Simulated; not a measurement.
# ZrTiO4: the cell at several levels of theory, part 3 of 3

The system is ZrTiO4 built on the tetragonal host prototype, a generated structure that needn't be the ground state.

Plane waves.

### 4 Relaxation with PBEsol

The cell of step 2 is the starting point.

input.yaml

```yaml
crystal:
  lattice:
    - [3.5127754661, 0.0, 0.0]
    - [0.0, 3.5127754661, 0.0]
    - [0.0, 0.0, 5.2828432823]
  atoms:
    - { symbol: Ti, position: [0.0, 0.0, 0.0] }
    - { symbol: Zr, position: [0.5, 0.5, 0.5] }
    - { symbol: O, position: [0.5, 0.0, 0.3122688662] }
    - { symbol: O, position: [0.5, 0.0, 0.8357935226] }
    - { symbol: O, position: [0.0, 0.5, 0.6877311338] }
    - { symbol: O, position: [0.0, 0.5, 0.1642064774] }
kpoints:
  mp_grid: { grid: [6, 6, 4] }
hamiltonian:
  xc: pbesol
scf:
  occupations: { method: fermi_dirac, width: 0.02 }
relax:
  f_tol: 0.005
  cell: {}
```

On the command line:

```bash
> dft run input.yaml --threads 4 --pin off --max-ram 6451MiB --backend cpu --events-out ev --progress --plain --runs-dir out
```

The program printed:

```text
Warning: RAYON_NUM_THREADS=4 ignored (pool sized by the plan → 4); use --threads N
Engine: dft, aarch64-unknown-linux-gnu
Pseudopotentials: kind: paw
Pseudopotential: Ti, paw, valence charge 12, recommended cutoff 420 eV (normal), Ti.paw
Pseudopotential: Zr, paw, valence charge 12, recommended cutoff 420 eV (normal), Zr.paw
Pseudopotential: O, paw, valence charge 6, recommended cutoff 420 eV (normal), O.paw
Functional definition: PBEsol
  exchange = pbesol_x
  correlation = pbesol_c
Crystal: 6 atoms, lattice volume = 65.188 Å³
Basis set: ecut = 420 eV, 1277 PW (Γ), exchange–correlation on 48×48×72 points (8 copies of the dense FFT grid, shifted against one another)
Bands: 30, of which v1, the nominal top of the filled ones, is band 24 counted from 1 (23 counted from 0)
Symmetry: 8 space group operations
Space group: P-4m2 (ITA 115), of the structure as read, at distance tolerance 4.0e-5 Å
k-points: 30 of 144 (time reversal used)
Non-local potential: Ti, projectors of the file, l = 0: 3, l = 1: 2, l = 2: 3, l = 3: 1
Non-local potential: Zr, projectors of the file, l = 0: 3, l = 1: 2, l = 2: 2, l = 3: 2
Non-local potential: O, projectors of the file, l = 0: 2, l = 1: 2, l = 2: 1
PAW form: soft (Blöchl's): semilocal exchange-correlation on the pseudo side does not see the compensation charge
PAW frozen core: Ti, regenerated for the run's functional, and the local potential with it (the file was generated under x = pbe(κ = 0.804, μ = 0.2195149727645171), c = pbe(β = 0.06672455060314922))
PAW frozen core: Zr, regenerated for the run's functional, and the local potential with it (the file was generated under x = pbe(κ = 0.804, μ = 0.2195149727645171), c = pbe(β = 0.06672455060314922))
PAW frozen core: O, regenerated for the run's functional, and the local potential with it (the file was generated under x = pbe(κ = 0.804, μ = 0.2195149727645171), c = pbe(β = 0.06672455060314922))
PAW one-centre angular grid: Ti, 590 points (default); XC on 64 Gauss nodes
PAW one-centre angular grid: Zr, 590 points (default); XC on 64 Gauss nodes
PAW one-centre angular grid: O, 110 points (default); XC on 64 Gauss nodes
Initial density: superposition of atomic densities (neutral atoms: chi_scale 0, normalization atom), corrected by the library's trained network
Initial wavefunctions: pseudopotential atomic-orbital guess
Functional: x = pbesol(κ = 0.804, μ = 0.12345679012345678), c = pbesol(β = 0.046)
SCF iter   1: F=—  HF=-8854.860190 eV  |F-HF|=—  |Δ(HF+E_count)|=         —  Δρ=1.94e-2  dr2=2.07e-1  ethr=1.77e-3  ⟨swp⟩=5.8  Hψ=3737  notcnv=0  defer=1
preconditioner: auto → Resta (q_TF=auto, 2.593 Å⁻¹)  ε∞=5.8  [insulator: Δε(μ)=2.171 eV  Ē_g=12.931 eV  σ=0.020 eV  W_gap=1.00  n_scr=20 (ndim 8)  ℏωp=28.4 eV  f_vac=0.016  D(μ)=0.00/eV (n_scr^D=0)  ε∞_Penn≈5.8]
SCF iter   2: F=—  HF=-8854.827344 eV  |F-HF|=—  |Δ(HF+E_count)|=   3.28e-2  Δρ=9.70e-3  dr2=6.00e-2  ethr=4.32e-4  ⟨swp⟩=2.0  Hψ=1590  notcnv=0  defer=58
SCF iter   3: F=—  HF=-8854.817616 eV  |F-HF|=—  |Δ(HF+E_count)|=   9.73e-3  Δρ=2.69e-3  dr2=3.25e-3  ethr=1.25e-4  ⟨swp⟩=2.1  Hψ=1302  notcnv=0  defer=58
SCF iter   4: F=—  HF=-8854.817340 eV  |F-HF|=—  |Δ(HF+E_count)|=   2.76e-4  Δρ=1.17e-3  dr2=6.50e-4  ethr=6.78e-6  ⟨swp⟩=2.1  Hψ=1376  notcnv=0  defer=58
SCF iter   5: F=—  HF=-8854.817350 eV  |F-HF|=—  |Δ(HF+E_count)|=   1.06e-5  Δρ=4.26e-4  dr2=1.07e-4  ethr=1.35e-6  ⟨swp⟩=2.3  Hψ=1276  notcnv=0  defer=58
SCF iter   6: F=—  HF=-8854.817362 eV  |F-HF|=—  |Δ(HF+E_count)|=   1.13e-5  Δρ=1.25e-4  dr2=1.10e-5  ethr=2.23e-7  ⟨swp⟩=2.0  Hψ=1191  notcnv=0  defer=58
SCF iter   7: F=—  HF=-8854.817181 eV  |F-HF|=—  |Δ(HF+E_count)|=   1.81e-4  Δρ=3.98e-5  dr2=1.14e-6  ethr=2.29e-8  ⟨swp⟩=2.0  Hψ=1247  notcnv=0  defer=58
SCF iter   8: F=—  HF=-8854.817181 eV  |F-HF|=—  |Δ(HF+E_count)|=   3.88e-7  Δρ=2.10e-5  dr2=3.79e-7  ethr=2.38e-9  ⟨swp⟩=2.0  Hψ=1484  notcnv=0  defer=58
SCF iter   9: F=-8854.817181 eV  HF=-8854.817181 eV  |F-HF|=2.30e-8  |Δ(HF+E_count)|=   4.13e-8  Δρ=5.76e-6  dr2=2.59e-8  ethr=2.08e-10  ⟨swp⟩=2.9  Hψ=2865  notcnv=0
SCF 1 converged in 9 iterations: F = -8854.817181 eV  dr2 = 2.59e-8
relax step   1: F+E_penalty+E_count = -8854.81718103 eV  Δ(F+E_penalty+E_count) = +0.000e0 eV  max|allowed force component| = 4.778e-2 eV/Å  Δτ_max = 0.0000 Å  P = -6.969 GPa  Ω = 65.188 Å³  (9 SCF iters, dr2 threshold 1.00e-7 eV, accepted)
Crystal: 6 atoms, lattice volume = 62.788 Å³
Basis set: ecut = 420 eV, 1229 PW (Γ), exchange–correlation on 48×48×72 points (8 copies of the dense FFT grid, shifted against one another)
Initial density: handed on by an earlier stage of this run
Initial wavefunctions: those handed on with the density
iter 1 solved again at ethr=5.69e-5 eV; its pass at ethr=3.10e-3 eV (dr2=2.73e-2 eV) is discarded
SCF iter   1: F=—  HF=-8854.888789 eV  |F-HF|=—  |Δ(HF+E_count)|=         —  Δρ=6.92e-3  dr2=2.77e-2  ethr=5.69e-5  ⟨swp⟩=1.4  Hψ=4807  notcnv=0
preconditioner: auto → Resta (q_TF=auto, 2.609 Å⁻¹)  ε∞=5.7  [insulator: Δε(μ)=2.524 eV  Ē_g=13.274 eV  σ=0.020 eV  W_gap=1.00  n_scr=20 (ndim 8)  ℏωp=28.9 eV  f_vac=0.007  D(μ)=0.00/eV (n_scr^D=0)  ε∞_Penn≈5.7]
SCF iter   2: F=—  HF=-8854.884095 eV  |F-HF|=—  |Δ(HF+E_count)|=   4.69e-3  Δρ=2.70e-3  dr2=5.72e-3  ethr=5.69e-5  ⟨swp⟩=2.5  Hψ=1439  notcnv=0
SCF iter   3: F=—  HF=-8854.883216 eV  |F-HF|=—  |Δ(HF+E_count)|=   8.79e-4  Δρ=8.45e-4  dr2=6.44e-4  ethr=1.19e-5  ⟨swp⟩=2.3  Hψ=1147  notcnv=0
SCF iter   4: F=—  HF=-8854.883176 eV  |F-HF|=—  |Δ(HF+E_count)|=   4.00e-5  Δρ=2.55e-4  dr2=4.02e-5  ethr=1.34e-6  ⟨swp⟩=2.3  Hψ=1238  notcnv=0
SCF iter   5: F=—  HF=-8854.882961 eV  |F-HF|=—  |Δ(HF+E_count)|=   2.16e-4  Δρ=1.01e-4  dr2=6.54e-6  ethr=8.37e-8  ⟨swp⟩=2.0  Hψ=1259  notcnv=0
SCF iter   6: F=-8854.882963 eV  HF=-8854.882963 eV  |F-HF|=1.11e-7  |Δ(HF+E_count)|=   2.38e-6  Δρ=1.96e-5  dr2=2.75e-7  ethr=1.25e-9  ⟨swp⟩=3.0  Hψ=3384  notcnv=0
SCF 2 converged in 6 iterations: F = -8854.882963 eV  dr2 = 2.75e-7
relax step   2: F+E_penalty+E_count = -8854.88296327 eV  Δ(F+E_penalty+E_count) = -6.578e-2 eV  max|allowed force component| = 2.351e-1 eV/Å  Δτ_max = 0.0201 Å  P = +0.441 GPa  Ω = 62.788 Å³  energy of the carried Pulay correction = +1.278e-2 eV  (6 SCF iters, dr2 threshold 6.00e-7 eV, accepted)
Crystal: 6 atoms, lattice volume = 62.612 Å³
Basis set: ecut = 420 eV, 1221 PW (Γ), exchange–correlation on 48×48×72 points (8 copies of the dense FFT grid, shifted against one another)
iter 1 solved again at ethr=1.73e-6 eV; its pass at ethr=3.10e-3 eV (dr2=8.31e-4 eV) is discarded
SCF iter   1: F=—  HF=-8854.888028 eV  |F-HF|=—  |Δ(HF+E_count)|=         —  Δρ=1.23e-3  dr2=8.17e-4  ethr=1.73e-6  ⟨swp⟩=2.3  Hψ=4361  notcnv=0
preconditioner: auto → Resta (q_TF=auto, 2.610 Å⁻¹)  ε∞=5.8  [insulator: Δε(μ)=2.444 eV  Ē_g=13.240 eV  σ=0.020 eV  W_gap=1.00  n_scr=20 (ndim 8)  ℏωp=28.9 eV  f_vac=0.011  D(μ)=0.00/eV (n_scr^D=0)  ε∞_Penn≈5.8]
SCF iter   2: F=—  HF=-8854.887907 eV  |F-HF|=—  |Δ(HF+E_count)|=   1.21e-4  Δρ=6.79e-4  dr2=2.48e-4  ethr=1.70e-6  ⟨swp⟩=2.0  Hψ=1245  notcnv=0
SCF iter   3: F=—  HF=-8854.887644 eV  |F-HF|=—  |Δ(HF+E_count)|=   2.62e-4  Δρ=4.09e-4  dr2=9.27e-5  ethr=5.17e-7  ⟨swp⟩=2.4  Hψ=1280  notcnv=0
SCF iter   4: F=—  HF=-8854.887630 eV  |F-HF|=—  |Δ(HF+E_count)|=   1.43e-5  Δρ=8.26e-5  dr2=4.44e-6  ethr=1.93e-7  ⟨swp⟩=2.5  Hψ=1389  notcnv=0
SCF iter   5: F=-8854.887630 eV  HF=-8854.887630 eV  |F-HF|=1.11e-7  |Δ(HF+E_count)|=   3.63e-8  Δρ=2.59e-5  dr2=4.17e-7  ethr=1.25e-9  ⟨swp⟩=3.0  Hψ=3370  notcnv=0
SCF 3 converged in 5 iterations: F = -8854.887630 eV  dr2 = 4.17e-7
relax step   3: F+E_penalty+E_count = -8854.88763024 eV  Δ(F+E_penalty+E_count) = -4.667e-3 eV  max|allowed force component| = 8.132e-2 eV/Å  Δτ_max = 0.0146 Å  P = +0.507 GPa  Ω = 62.612 Å³  energy of the carried Pulay correction = +1.374e-2 eV  (5 SCF iters, dr2 threshold 6.00e-7 eV, accepted)
[... 10 lines left out ...]
relax step   4: F+E_penalty+E_count = -8854.88984317 eV  Δ(F+E_penalty+E_count) = -2.213e-3 eV  max|allowed force component| = 6.968e-2 eV/Å  Δτ_max = 0.0078 Å  P = +0.271 GPa  Ω = 62.517 Å³  energy of the carried Pulay correction = +1.426e-2 eV  (6 SCF iters, dr2 threshold 6.00e-7 eV, accepted)
[... 10 lines left out ...]
relax step   5: F+E_penalty+E_count = -8854.89061966 eV  Δ(F+E_penalty+E_count) = -7.765e-4 eV  max|allowed force component| = 1.233e-2 eV/Å  Δτ_max = 0.0094 Å  P = +0.007 GPa  Ω = 62.473 Å³  energy of the carried Pulay correction = +1.450e-2 eV  (6 SCF iters, dr2 threshold 3.03e-7 eV, accepted)
[... 9 lines left out ...]
relax step   6: F+E_penalty+E_count = -8854.89060038 eV  Δ(F+E_penalty+E_count) = +1.928e-5 eV  max|allowed force component| = 6.881e-4 eV/Å  Δτ_max = 0.0009 Å  P = -0.005 GPa  Ω = 62.480 Å³  energy of the carried Pulay correction = +1.446e-2 eV  (5 SCF iters, dr2 threshold 3.72e-8 eV, accepted)
[... 11 lines left out ...]
relax step   7: F+E_penalty+E_count = -8854.87914129 eV  Δ(F+E_penalty+E_count) = +1.146e-2 eV  max|allowed force component| = 1.772e-3 eV/Å  Δτ_max = 0.0000 Å  P = -0.340 GPa  Ω = 62.480 Å³  stress off target by 3.88e-1 GPa  SCF on the basis re-selected at this cell (its energy is not comparable with the rows above)  (7 SCF iters)
[... 10 lines left out ...]
relax step   8: F+E_penalty+E_count = -8854.87989059 eV  Δ(F+E_penalty+E_count) = -7.493e-4 eV  max|allowed force component| = 2.138e-3 eV/Å  Δτ_max = 0.0023 Å  P = -0.060 GPa  Ω = 62.370 Å³  energy of the carried Pulay correction = +6.030e-4 eV  (5 SCF iters, dr2 threshold 3.77e-7 eV, accepted)
[... 9 lines left out ...]
relax step   9: F+E_penalty+E_count = -8854.87998694 eV  Δ(F+E_penalty+E_count) = -9.636e-5 eV  max|allowed force component| = 3.623e-5 eV/Å  Δτ_max = 0.0002 Å  P = -0.001 GPa  Ω = 62.352 Å³  energy of the carried Pulay correction = +6.962e-4 eV  (5 SCF iters, dr2 threshold 1.10e-8 eV, accepted)
iter 1 solved again at ethr=2.72e-8 eV; its pass at ethr=3.10e-3 eV (dr2=1.30e-5 eV) is discarded
SCF iter   1: F=—  HF=-8854.879550 eV  |F-HF|=—  |Δ(HF+E_count)|=         —  Δρ=2.09e-5  dr2=4.13e-8  ethr=2.72e-8  ⟨swp⟩=3.1  Hψ=6415  notcnv=0
SCF iter   2: F=—  HF=-8854.879343 eV  |F-HF|=—  |Δ(HF+E_count)|=   2.07e-4  Δρ=9.70e-6  dr2=1.43e-8  ethr=8.59e-11  ⟨swp⟩=2.0  Hψ=1621  notcnv=0
SCF iter   3: F=—  HF=-8854.879343 eV  |F-HF|=—  |Δ(HF+E_count)|=   1.01e-8  Δρ=4.44e-6  dr2=5.03e-9  ethr=2.99e-11  ⟨swp⟩=2.5  Hψ=1424  notcnv=0
SCF iter   4: F=—  HF=-8854.879343 eV  |F-HF|=—  |Δ(HF+E_count)|=   1.72e-9  Δρ=1.10e-6  dr2=6.51e-10  ethr=1.05e-11  ⟨swp⟩=2.2  Hψ=1350  notcnv=0
SCF iter   5: F=—  HF=-8854.879343 eV  |F-HF|=—  |Δ(HF+E_count)|=  1.11e-10  Δρ=4.41e-7  dr2=1.38e-10  ethr=1.36e-12  ⟨swp⟩=2.0  Hψ=1235  notcnv=0
SCF iter   6: F=-8854.879343 eV  HF=-8854.879343 eV  |F-HF|=1.82e-12  |Δ(HF+E_count)|=  4.55e-11  Δρ=2.05e-7  dr2=3.06e-11  ethr=1.00e-12  ⟨swp⟩=4.1  Hψ=2833  notcnv=0
SCF 10 converged in 6 iterations: F = -8854.879343 eV  dr2 = 3.06e-11
relax step  10: F+E_penalty+E_count = -8854.87934264 eV  Δ(F+E_penalty+E_count) = +6.443e-4 eV  max|allowed force component| = 1.691e-4 eV/Å  Δτ_max = 0.0000 Å  P = -0.012 GPa  Ω = 62.352 Å³  stress off target by 1.99e-2 GPa  SCF on the basis re-selected at this cell (its energy is not comparable with the rows above)  (6 SCF iters)
basis re-selected at this cell: Δ(F+E_penalty+E_count) = +6.443e-4 eV, ΔP = -0.012 GPa vs the last step (what re-selecting the basis moved, of the pressure what is left beyond the Pulay correction that the steps carried, after the strain that the cell walked since its last selection, with what the two solves' SCF thresholds leave and, on support functions, any second-order correction that the steps lacked; it is no measure of the basis error at this ecutwfc). This SCF's stress stands 1.99e-2 GPa from its target on what of the cell is left free (relax.cell.stress_tol is 5.00e-2 GPa) and its largest allowed force component is 1.69e-4 eV/Å (relax.f_tol is 5.00e-3 eV/Å): within both
SCF converged after 6 iterations
Free energy (F): -8854.879343 eV
Harris-Foulkes:  -8854.879343 eV  (|F-HF|=1.82e-12)
Internal energy: -8854.879343 eV  (E = F + TS)
E sigma→0 (E₀):  -8854.879343 eV
Fermi energy:    11.926324 eV
--- Per-component energies (eV) ---
  E_band       = -230.690272
  E_kinetic    = 1309.913918
  E_local      = -2549.683642  (includes V_loc(G=0)·N_el)
  E_nonlocal   = 274.851158
  E_hartree    = 907.030304
  E_xc         = -552.600258
  E_vxc        = -691.178545  (∫ρ·V_xc dr)
  E_paw        = -4527.926859  (= ΣΔE_a)
  E_vpaw       = -388.663642  (= ΣTr[D̂ρ^β])
  E_aug_tail   = 0.010001  (compensation charges beyond the density's cutoff)
  E_ewald      = -3716.920220
  E_core_change = 0.446256  (= ΣΔE_core)
  E_smearing   = -0.000000  (= −TS)
  E_closure    = 0.000000  (closes the sum)
  Σ components = -8854.879343   (vs F -8854.879343, Δ=0.00e0)
--- Forces (eV/Å), atoms counted from 1 ---
  atom   1  Ti     0.00000000     0.00000000    -0.00000000
  atom   2  Zr     0.00000000     0.00000000    -0.00000000
  atom   3  O     -0.00000000    -0.00000000    -0.00016909
  atom   4  O      0.00000000     0.00000000     0.00009029
  atom   5  O     -0.00000000    -0.00000000     0.00016909
  atom   6  O      0.00000000     0.00000000    -0.00009029
  max |Σ_I F_I| component: 2.39e-16 eV/Å
--- Stress (GPa, compression-positive) ---
       -0.008511       0.000000       0.000000
        0.000000      -0.008511       0.000000
        0.000000       0.000000      -0.019904
  P = ⅓ Tr σ = -0.0123 GPa (-0.123 kbar)
--- Relaxed structure (8 steps of the walk, 8 accepted, 2 SCFs on fresh bases) ---
  F+E_penalty+E_count = -8854.87934264 eV   max|allowed force component| = 1.691e-4 eV/Å   (the final SCF, on the basis selected at the relaxed cell)
  cell:  # Å, volume = 62.3524 Å³
    - [3.4789688800873795, -2.1012515807390521e-35, 1.7230262962060227e-33]
    - [-2.1012515807390521e-35, 3.4789688800873795, 0.0]
    - [2.5912495637656313e-33, 0.0, 5.15172189035445]
  atoms:
    - { symbol: Ti, position: [-5.962376003628964e-34, -5.155366915404812e-85, 1.73591054770301e-19] }
    - { symbol: Zr, position: [0.5, 0.5, 0.5] }
    - { symbol: O, position: [0.5, 6.681911775230489e-52, 0.30396098970395796] }
    - { symbol: O, position: [0.5, 6.681911775230489e-52, 0.8279311614185909] }
    - { symbol: O, position: [1.0828223087050305e-33, 0.5, 0.696039010296042] }
    - { symbol: O, position: [-8.635165246635051e-34, 0.5, 0.17206883858140914] }
```

Wall time 12 s (4 threads of Arm Neoverse V1, shared host); peak memory 0.39 GiB.

Ionic steps:

```
step  energy change (meV/atom)  largest force (eV/Å)  pressure (GPa)  volume (Å³/atom)
   1                       0.0                0.0478           -6.97            10.865
   2                     -11.0                0.2351            0.44            10.465
   3                     -11.7                0.0813            0.51            10.435
   4                     -12.1                0.0697            0.27            10.419
   5                     -12.2                0.0123            0.01            10.412
   6                     -12.2                0.0007            0.00            10.413
   7                     -10.3                0.0018           -0.34            10.413
   8                     -10.5                0.0021           -0.06            10.395
   9                     -10.5                0.0000            0.00            10.392
  10                     -10.4                0.0002           -0.01            10.392
```

Steps 7, 10 solve the same cell on a plane-wave basis chosen anew, so the energy can jump there without a move.

The table lists every geometry solved, with passes on a fresh basis, whose energies don't compare exactly with the rows above.

|  | before | after | change |
| --- | --- | --- | --- |
| a (Å) | 3.513 | 3.479 | -0.96 % |
| c (Å) | 5.283 | 5.152 | -2.48 % |
| volume (Å³/atom) | 10.865 | 10.392 | -4.35 % |
| shortest distance (Å) | 1.959 | 1.952 | -0.34 % |
| space group | P-4m2 | P-4m2 | same |

### 5 All levels compared

What follows sums up all 3 parts.

```
 level  a (Å)  c (Å)  volume (Å³/atom)  space group  SCF geometries
   PBE  3.513  5.283            10.865        P-4m2              13
r2SCAN  3.490  5.208            10.575        P-4m2               7
PBEsol  3.479  5.152            10.392        P-4m2              10
```

What this shows: From the start to the first minimum the volume moved by +2.4 %. The volume runs from PBEsol (least) to PBE (most), a spread of 4.5 %, or 1.5 % in length if all axes shared it alike.
